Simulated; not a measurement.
Debugging vertical energies of changing the electron count of H2O2Sn, SMILES [OH][Sn][OH] (unnamed code through its Python package).

`h2o2sn.xyz`
```text
5

O    -1.15230    0.05720   -0.85070
Sn   -0.18970   -0.61850    0.67930
O     1.70160   -0.17630    0.45350
H    -2.06700   -0.13680   -0.68200
H     1.75720    0.80080    0.35850
```

`ip.py`:
```python
import dft

BASIS = 'def2-SVPD'
XC = 'pbe'


def total_energy(molecule, charge=0, unpaired=0):
    calc = molecule.basis(gaussian=BASIS).functional(XC)
    if charge:
        calc = calc.charge(charge)
    if unpaired:
        calc = calc.spin('collinear', total=unpaired)
    report = calc.run(threads=1, pin='off').report
    if report['published_state_doubts']:
        print('  doubts:', report['published_state_doubts'])
    return report['free_energy_ev']

mol = dft.Crystal.molecule_from_extxyz('h2o2sn.xyz')

parent = total_energy(mol, 0, 0)
cation = total_energy(mol, 1, 1)
print(f'E(N)   = {parent:.5f} eV')
print(f'E(N-1) = {cation:.5f} eV  (1 unpaired)')
print(f'vertical ionisation energy {cation - parent:.3f} eV')
```

```console
$ python ip.py
Traceback (most recent call last):
  File "ip.py", line 20, in <module>
    parent = total_energy(mol, 0, 0)
  File "ip.py", line 8, in total_energy
    calc = molecule.basis(gaussian=BASIS).functional(XC)
           ^^^^^^^^^^^^^^
AttributeError: 'Crystal' object has no attribute 'basis'
$ echo $?
1
```

Why does it end like this?

The fault: settings are called on the crystal, without .calculation(). The change:

```diff
--- before
+++ after
@@ -7,3 +7,3 @@
 def total_energy(molecule, charge=0, unpaired=0):
-    calc = molecule.basis(gaussian=BASIS).functional(XC)
+    calc = molecule.calculation().basis(gaussian=BASIS).functional(XC)
     if charge:
```

After the fix:

```console
$ python ip.py
E(N)   = -9951.92066 eV
E(N-1) = -9942.74150 eV  (1 unpaired)
vertical ionisation energy 9.179 eV
```

What to keep in mind:
- Total energies depend on the basis set; only differences at equal settings carry meaning.
- The geometry is a force-field or estimated start, not a minimum of this method, and the basis set is short of its limit. All parts are taken at fixed geometry, without zero-point energy. At an unrelaxed start these energies can be a whole eV from those at the minimum, and a small affinity can change sign.
- def2 sets replace the cores of elements past krypton by effective core potentials.
- Run time: 6.4 s on 1 thread of Arm Neoverse V2, on a shared host, peak memory 0.2 GiB.

(Lines on the test bed's own set-up are left out of the output.)
